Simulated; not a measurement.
# ClFGaH5O: a reaction over two bond lengths

How does the energy of ClFGaH₅O change over two coordinates at once? A grid of runs gives the map.

Method: RKS PBE-D4/def2-SVP; program: unnamed code.

## 1. Reference run: ClFGaH5O, relaxed

The input, input.yaml:

```yaml
crystal:
  periodic: [false, false, false]
  atoms:
    - { symbol: Ga, position_ang: [-1.227283, -0.306028, -0.676986] }
    - { symbol: Cl, position_ang: [0.346562, -2.112831, 0.368313] }
    - { symbol: H, position_ang: [-0.805877, -0.271457, -2.177939] }
    - { symbol: H, position_ang: [-2.528351, -0.404552, 0.184361] }
    - { symbol: H, position_ang: [1.079026, 0.884582, 0.284387] }
    - { symbol: O, position_ang: [-0.096451, 1.358165, 0.196183] }
    - { symbol: H, position_ang: [1.543456, -0.837547, 0.376505] }
    - { symbol: F, position_ang: [2.087534, 0.228348, 0.325363] }
    - { symbol: H, position_ang: [-0.398616, 1.46132, 1.119713] }
basis:
  gaussian: { orbitals: def2-SVP }
hamiltonian:
  xc: pbe
  dispersion: d4
output:
  forces: true
relax:
  f_tol: 0.02
  max_steps: 120
  constraints:
    - { distance: [0, 5] }
    - { distance: [4, 7] }
    - { distance: [1, 6] }
    - { distance: [0, 1] }
    - { distance: [4, 5] }
    - { distance: [6, 7] }
  escape_saddle: false
```

Launch:

```bash
$ dft run input.yaml --threads 1 --pin off --max-ram 2560MiB --backend cpu --events-out ev --progress --plain --runs-dir out
```

Standard output, cut to the lines that bear on the results:

```text
Warning: RAYON_NUM_THREADS=1 ignored (pool sized by the plan → 1); use --threads N
[...]
Functional definition: PBE
[...]
1131 factors; their error is unknown
[...]
mean field -69714.91265551 eV, -2561.9757856248 hartree, gradient 3.5e-5 eV, S^2 0.000000; 0 other end points of the search recorded, 0 dependent functions left out
[...]
reference -69714.91269394 eV, -2561.9757870374 hartree; 35, 35 occupied and 68, 68 virtual orbitals, 1131 factors
relax step   1: F+E_penalty+E_count = -69715.07906584 eV  Δ(F+E_penalty+E_count) = +0.000e0 eV  max|allowed force component| = 7.800e-3 eV/Å  Δτ_max = 0.0000 Å  (28 SCF iters, accepted)
  distance Ga 0 - O 5 held at 2.193341 Å   reaction = +1.4304e0 eV/Å
  distance H 4 - F 7 held at 1.203915 Å   reaction = +7.5385e-2 eV/Å
  distance Cl 1 - H 6 held at 1.748992 Å   reaction = +1.1461e0 eV/Å
  distance Ga 0 - Cl 1 held at 2.614226 Å   reaction = +9.2058e-1 eV/Å
  distance H 4 - O 5 held at 1.270357 Å   reaction = +1.8645e0 eV/Å
  distance H 6 - F 7 held at 1.197818 Å   reaction = +1.8376e0 eV/Å
Total energy: -69715.07910427 eV, -2561.9819025042 hartree
Atom 0 at    -1.227283    -0.306028    -0.676986 Å, force     1.283887     0.447412     0.933829 eV/Å
Atom 1 at     0.346562    -2.112831     0.368313 Å, force     0.228573     1.478685    -0.361388 eV/Å
Atom 2 at    -0.805877    -0.271457    -2.177939 Å, force     0.000791    -0.000476     0.002016 eV/Å
Atom 3 at    -2.528351    -0.404552     0.184361 Å, force     0.002375     0.001372    -0.002188 eV/Å
Atom 4 at     1.079026     0.884582     0.284387 Å, force    -1.664379     0.646933    -0.120926 eV/Å
Atom 5 at    -0.096451     1.358165     0.196183 Å, force     0.986460    -1.786785    -0.442962 eV/Å
Atom 6 at     1.543456    -0.837547     0.376505 Å, force     0.049640     0.805446    -0.084615 eV/Å
Atom 7 at     2.087534     0.228348     0.325363 Å, force    -0.893119    -1.590921     0.074270 eV/Å
Atom 8 at    -0.398616     1.461320     1.119713 Å, force     0.005773    -0.001666     0.001962 eV/Å
Dipole moment:    -0.233232     0.250238     0.151699 e Å
```

Wall time 6.6 s (1 thread of AMD EPYC, shared host); peak memory 0.15 GiB.

## 2. Setting up the map

The axes are (1) distance H5–F8 (bond that forms): 9 values from 0.819 to 2.019 Å; (2) distance H5–O6 (bond that breaks): 9 values from 0.873 to 2.073 Å.

Relaxed at each point: all other coordinates. Energies count from a guessed transition structure relaxed with its forming and breaking bonds held. Points are written as (first, second).

Of the runs on the grid, 3 are shown in the steps below; the others differ only in the two coordinates.

## 3. Grid point (1.486 Å, 1.085 Å)

The input, input.yaml:

```yaml
crystal:
  periodic: [false, false, false]
  atoms:
    - { symbol: Ga, position_ang: [-1.12013, -0.364343, -0.613735] }
    - { symbol: Cl, position_ang: [0.273448, -1.99076, 0.307135] }
    - { symbol: H, position_ang: [-0.797701, -0.254889, -2.142364] }
    - { symbol: H, position_ang: [-2.463063, -0.342929, 0.200395] }
    - { symbol: H, position_ang: [0.899984, 0.911152, 0.285745] }
    - { symbol: O, position_ang: [-0.128921, 1.234905, 0.168429] }
    - { symbol: H, position_ang: [1.591914, -0.740778, 0.359639] }
    - { symbol: F, position_ang: [2.145467, 0.103382, 0.352647] }
    - { symbol: H, position_ang: [-0.400998, 1.444262, 1.082008] }
basis:
  gaussian: { orbitals: def2-SVP }
hamiltonian:
  xc: pbe
  dispersion: d4
output:
  forces: true
relax:
  f_tol: 0.02
  max_steps: 50
  escape_saddle: false
  constraints: [{ distance: [4, 7] }, { distance: [4, 5] }]
scf:
  lower_state_search: "off"
```

Launch:

```bash
$ dft run input.yaml --threads 1 --pin off --max-ram 2560MiB --backend cpu --events-out ev --progress --plain --runs-dir out
```

Standard output:

```text
Warning: RAYON_NUM_THREADS=1 ignored (pool sized by the plan → 1); use --threads N
The last accepted step is kept in <dir> (removed where the run ends without a failure and the disk answers)
Engine: dft, x86_64-unknown-linux-gnu
Functional definition: PBE
  parameter kappa = 0.804
  parameter beta = 0.06672455060314922
  exchange = pbe_x(kappa = kappa, mu = beta*pi^2/3)
  correlation = pbe_c(beta = beta)
these checks for a lower state are left out or cut short: stability, starts, cluster_reference, orbital_swaps, neighbouring_geometries, increment
1131 factors; their error is unknown
mean field evaluation 1: about -69710.2674 eV, gradient 6.0e1 eV
mean field evaluation 2: about -69695.2473 eV, gradient 1.1e2 eV
mean field evaluation 4: about -69715.7242 eV, gradient 6.1e0 eV
mean field evaluation 8: about -69715.7856 eV, gradient 1.3e-1 eV
mean field evaluation 16: about -69715.7344 eV, gradient 6.4e-5 eV
mean field -69715.73439437 eV, -2562.0059839711 hartree, gradient 3.5e-6 eV, S^2 0.000000; 0 other end points of the search recorded, 0 dependent functions left out
the calculation of the forces begins
reference -69715.73443172 eV, -2562.0059853435 hartree; 35, 35 occupied and 68, 68 virtual orbitals, 1131 factors
relax step   1: F+E_penalty+E_count = -69715.90725492 eV  Δ(F+E_penalty+E_count) = +0.000e0 eV  max|allowed force component| = 3.192e-1 eV/Å  Δτ_max = 0.0000 Å  (16 SCF iters, accepted)
  distance H 4 - F 7 held at 1.486000 Å   reaction = +3.0766e-1 eV/Å
  distance H 4 - O 5 held at 1.085000 Å   reaction = +1.7536e0 eV/Å
these checks for a lower state are left out or cut short: stability, starts, cluster_reference, orbital_swaps, neighbouring_geometries, increment
1131 factors; their error is unknown
mean field -69715.74766361 eV, -2562.0064716068 hartree, gradient 1.7e-6 eV, S^2 0.000000; 0 other end points of the search recorded, 0 dependent functions left out
the calculation of the forces begins
reference -69715.74770112 eV, -2562.0064729850 hartree; 35, 35 occupied and 68, 68 virtual orbitals, 1131 factors
relax step   2: F+E_penalty+E_count = -69715.92041648 eV  Δ(F+E_penalty+E_count) = -1.316e-2 eV  max|allowed force component| = 2.506e-1 eV/Å  Δτ_max = 0.0515 Å  (20 SCF iters, accepted)
  distance H 4 - F 7 held at 1.486000 Å   reaction = +1.4509e-1 eV/Å
  distance H 4 - O 5 held at 1.085000 Å   reaction = +1.6500e0 eV/Å
these checks for a lower state are left out or cut short: stability, starts, cluster_reference, orbital_swaps, neighbouring_geometries, increment
1131 factors; their error is unknown
mean field evaluation 32: about -69715.7514 eV, gradient 1.8e-6 eV
mean field -69715.75135371 eV, -2562.0066072152 hartree, gradient 1.8e-6 eV, S^2 0.000000; 0 other end points of the search recorded, 0 dependent functions left out
the calculation of the forces begins
reference -69715.75139121 eV, -2562.0066085934 hartree; 35, 35 occupied and 68, 68 virtual orbitals, 1131 factors
relax step   3: F+E_penalty+E_count = -69715.92382701 eV  Δ(F+E_penalty+E_count) = -3.411e-3 eV  max|allowed force component| = 2.224e-1 eV/Å  Δτ_max = 0.0231 Å  (20 SCF iters, accepted)
  distance H 4 - F 7 held at 1.486000 Å   reaction = +9.2893e-2 eV/Å
  distance H 4 - O 5 held at 1.085000 Å   reaction = +1.6476e0 eV/Å
these checks for a lower state are left out or cut short: stability, starts, cluster_reference, orbital_swaps, neighbouring_geometries, increment
1131 factors; their error is unknown
mean field -69715.75317116 eV, -2562.0066740053 hartree, gradient 1.7e-6 eV, S^2 0.000000; 0 other end points of the search recorded, 0 dependent functions left out
the calculation of the forces begins
reference -69715.75320869 eV, -2562.0066753845 hartree; 35, 35 occupied and 68, 68 virtual orbitals, 1131 factors
relax step   4: F+E_penalty+E_count = -69715.92565758 eV  Δ(F+E_penalty+E_count) = -1.831e-3 eV  max|allowed force component| = 5.205e-2 eV/Å  Δτ_max = 0.0304 Å  (20 SCF iters, accepted)
  distance H 4 - F 7 held at 1.486000 Å   reaction = +5.1037e-2 eV/Å
  distance H 4 - O 5 held at 1.085000 Å   reaction = +1.6602e0 eV/Å
these checks for a lower state are left out or cut short: stability, starts, cluster_reference, orbital_swaps, neighbouring_geometries, increment
1131 factors; their error is unknown
mean field -69715.75374215 eV, -2562.0066949888 hartree, gradient 1.7e-6 eV, S^2 0.000000; 0 other end points of the search recorded, 0 dependent functions left out
the calculation of the forces begins
reference -69715.75377964 eV, -2562.0066963665 hartree; 35, 35 occupied and 68, 68 virtual orbitals, 1131 factors
relax step   5: F+E_penalty+E_count = -69715.92629278 eV  Δ(F+E_penalty+E_count) = -6.352e-4 eV  max|allowed force component| = 2.637e-2 eV/Å  Δτ_max = 0.0129 Å  (21 SCF iters, accepted)
  distance H 4 - F 7 held at 1.486000 Å   reaction = +6.1875e-2 eV/Å
  distance H 4 - O 5 held at 1.085000 Å   reaction = +1.6716e0 eV/Å
these checks for a lower state are left out or cut short: stability, starts, cluster_reference, orbital_swaps, neighbouring_geometries, increment
1131 factors; their error is unknown
mean field -69715.75424316 eV, -2562.0067134007 hartree, gradient 1.7e-6 eV, S^2 0.000000; 0 other end points of the search recorded, 0 dependent functions left out
the calculation of the forces begins
reference -69715.75428067 eV, -2562.0067147791 hartree; 35, 35 occupied and 68, 68 virtual orbitals, 1131 factors
relax step   6: F+E_penalty+E_count = -69715.92716899 eV  Δ(F+E_penalty+E_count) = -8.762e-4 eV  max|allowed force component| = 2.031e-2 eV/Å  Δτ_max = 0.0479 Å  (19 SCF iters, accepted)
  distance H 4 - F 7 held at 1.486000 Å   reaction = +6.0522e-2 eV/Å
  distance H 4 - O 5 held at 1.085000 Å   reaction = +1.6818e0 eV/Å
these checks for a lower state are left out or cut short: stability, starts, cluster_reference, orbital_swaps, neighbouring_geometries, increment
1131 factors; their error is unknown
mean field -69715.75430034 eV, -2562.0067155019 hartree, gradient 1.7e-6 eV, S^2 0.000000; 0 other end points of the search recorded, 0 dependent functions left out
the calculation of the forces begins
reference -69715.75433785 eV, -2562.0067168804 hartree; 35, 35 occupied and 68, 68 virtual orbitals, 1131 factors
relax step   7: F+E_penalty+E_count = -69715.92732936 eV  Δ(F+E_penalty+E_count) = -1.604e-4 eV  max|allowed force component| = 6.804e-3 eV/Å  Δτ_max = 0.0130 Å  (21 SCF iters, accepted)
  distance H 4 - F 7 held at 1.486000 Å   reaction = +5.7001e-2 eV/Å
  distance H 4 - O 5 held at 1.085000 Å   reaction = +1.6778e0 eV/Å
Total energy: -69715.92736687 eV, -2562.0130755797 hartree
Atom 0 at    -1.122619    -0.377309    -0.608674 Å, force     0.004411     0.006804    -0.004347 eV/Å
Atom 1 at     0.218761    -1.972046     0.390763 Å, force    -0.001555     0.002044     0.000918 eV/Å
Atom 2 at    -0.733599    -0.255383    -2.121087 Å, force    -0.000583    -0.003503     0.003033 eV/Å
Atom 3 at    -2.501715    -0.333014     0.141156 Å, force     0.000891    -0.001195     0.000931 eV/Å
Atom 4 at     0.903776     0.939999     0.265733 Å, force    -1.564306     0.431777    -0.087328 eV/Å
Atom 5 at    -0.137536     1.239646     0.210015 Å, force     1.608623    -0.463003     0.091074 eV/Å
Atom 6 at     1.643898    -0.748289     0.325503 Å, force     0.003178     0.002281    -0.000860 eV/Å
Atom 7 at     2.138177     0.112701     0.260483 Å, force    -0.051237     0.028149    -0.000195 eV/Å
Atom 8 at    -0.409142     1.393697     1.136007 Å, force     0.000580    -0.003354    -0.003226 eV/Å
Dipole moment:    -0.059589     0.414192     0.302502 e Å
Checks for a lower state left out: stability, starts, cluster_reference, orbital_swaps, neighbouring_geometries, increment
```

Run time: 38 s. Hardware: 1 thread of AMD EPYC, shared host; peak memory 0.16 GiB.

The steps of the relaxation:

| step | energy from step 1 (eV) | largest force component (eV/Å) |
| --- | --- | --- |
| 1 | 0.0000 | 0.3192 |
| 2 | -0.0132 | 0.2506 |
| 3 | -0.0166 | 0.2224 |
| 4 | -0.0184 | 0.0520 |
| 5 | -0.0190 | 0.0264 |
| 6 | -0.0199 | 0.0203 |
| 7 | -0.0201 | 0.0068 |

Close pairs (by a distance rule), those that changed most:

| bond | before (Å) | after (Å) | change (Å) |
| --- | --- | --- | --- |
| Ga1–O6 | 2.038 | 2.063 | +0.025 |
| Ga1–Cl2 | 2.331 | 2.311 | -0.020 |
| H7–F8 | 1.009 | 0.995 | -0.015 |
| O6–H9 | 0.976 | 0.977 | +0.001 |
| Ga1–H3 | 1.566 | 1.566 | +0.000 |
| Ga1–H4 | 1.571 | 1.570 | -0.000 |
| H5–O6 | 1.085 | 1.085 | +0.000 |

On the map this point reads −20 kcal/mol.

## 4. Point (1.657 Å, 0.962 Å)

The input, input.yaml:

```yaml
crystal:
  periodic: [false, false, false]
  atoms:
    - { symbol: Ga, position_ang: [-1.114556, -0.400744, -0.615132] }
    - { symbol: Cl, position_ang: [0.206534, -1.996638, 0.384811] }
    - { symbol: H, position_ang: [-0.722493, -0.26408, -2.124883] }
    - { symbol: H, position_ang: [-2.485946, -0.305109, 0.14415] }
    - { symbol: H, position_ang: [0.794135, 0.980753, 0.275188] }
    - { symbol: O, position_ang: [-0.13256, 1.231828, 0.214848] }
    - { symbol: H, position_ang: [1.645839, -0.729564, 0.323537] }
    - { symbol: F, position_ang: [2.188524, 0.085851, 0.253308] }
    - { symbol: H, position_ang: [-0.379479, 1.397706, 1.144072] }
basis:
  gaussian: { orbitals: def2-SVP }
hamiltonian:
  xc: pbe
  dispersion: d4
output:
  forces: true
relax:
  f_tol: 0.02
  max_steps: 50
  escape_saddle: false
  constraints: [{ distance: [4, 7] }, { distance: [4, 5] }]
scf:
  lower_state_search: "off"
```

Launch:

```bash
$ dft run input.yaml --threads 1 --pin off --max-ram 2560MiB --backend cpu --events-out ev --progress --plain --runs-dir out
```

Standard output, cut to the lines that bear on the results:

```text
Warning: RAYON_NUM_THREADS=1 ignored (pool sized by the plan → 1); use --threads N
[...]
Functional definition: PBE
[...]
1131 factors; their error is unknown
[...]
mean field -69715.75722481 eV, -2562.0068229742 hartree, gradient 3.5e-6 eV, S^2 0.000000; 0 other end points of the search recorded, 0 dependent functions left out
[...]
reference -69715.75726229 eV, -2562.0068243518 hartree; 35, 35 occupied and 68, 68 virtual orbitals, 1131 factors
relax step   1: F+E_penalty+E_count = -69715.92937962 eV  Δ(F+E_penalty+E_count) = +0.000e0 eV  max|allowed force component| = 2.340e-1 eV/Å  Δτ_max = 0.0000 Å  (16 SCF iters, accepted)
[...]
relax step   6: F+E_penalty+E_count = -69715.94633290 eV  Δ(F+E_penalty+E_count) = -9.136e-4 eV  max|allowed force component| = 3.185e-2 eV/Å  Δτ_max = 0.0300 Å  (20 SCF iters, accepted)
[...]
Atom 0 at    -1.112557    -0.404664    -0.609588 Å, force    -0.006813    -0.007117    -0.000390 eV/Å
Atom 1 at     0.169986    -1.977578     0.448960 Å, force     0.003695     0.002449     0.002593 eV/Å
Atom 2 at    -0.675181    -0.265637    -2.106219 Å, force     0.003997     0.002102    -0.003594 eV/Å
Atom 3 at    -2.510602    -0.302955     0.098648 Å, force     0.002876     0.001013    -0.000486 eV/Å
Atom 4 at     0.799959     1.011767     0.266429 Å, force     1.922796    -0.467429     0.030218 eV/Å
Atom 5 at    -0.135182     1.236877     0.249709 Å, force    -1.901192     0.458112    -0.024996 eV/Å
Atom 6 at     1.690812    -0.752845     0.291937 Å, force    -0.007910    -0.007940    -0.000580 eV/Å
Atom 7 at     2.173196     0.088557     0.179528 Å, force    -0.018457     0.017692    -0.000549 eV/Å
Atom 8 at    -0.400434     1.366480     1.180497 Å, force     0.001008     0.001118    -0.002216 eV/Å
Dipole moment:    -0.122148     0.441742     0.306149 e Å
Checks for a lower state left out: stability, starts, cluster_reference, orbital_swaps, neighbouring_geometries, increment
```

Wall time 37 s (1 thread of AMD EPYC, shared host); peak memory 0.16 GiB.

That is −20 kcal/mol from the zero.

[end of part 1 of 2]
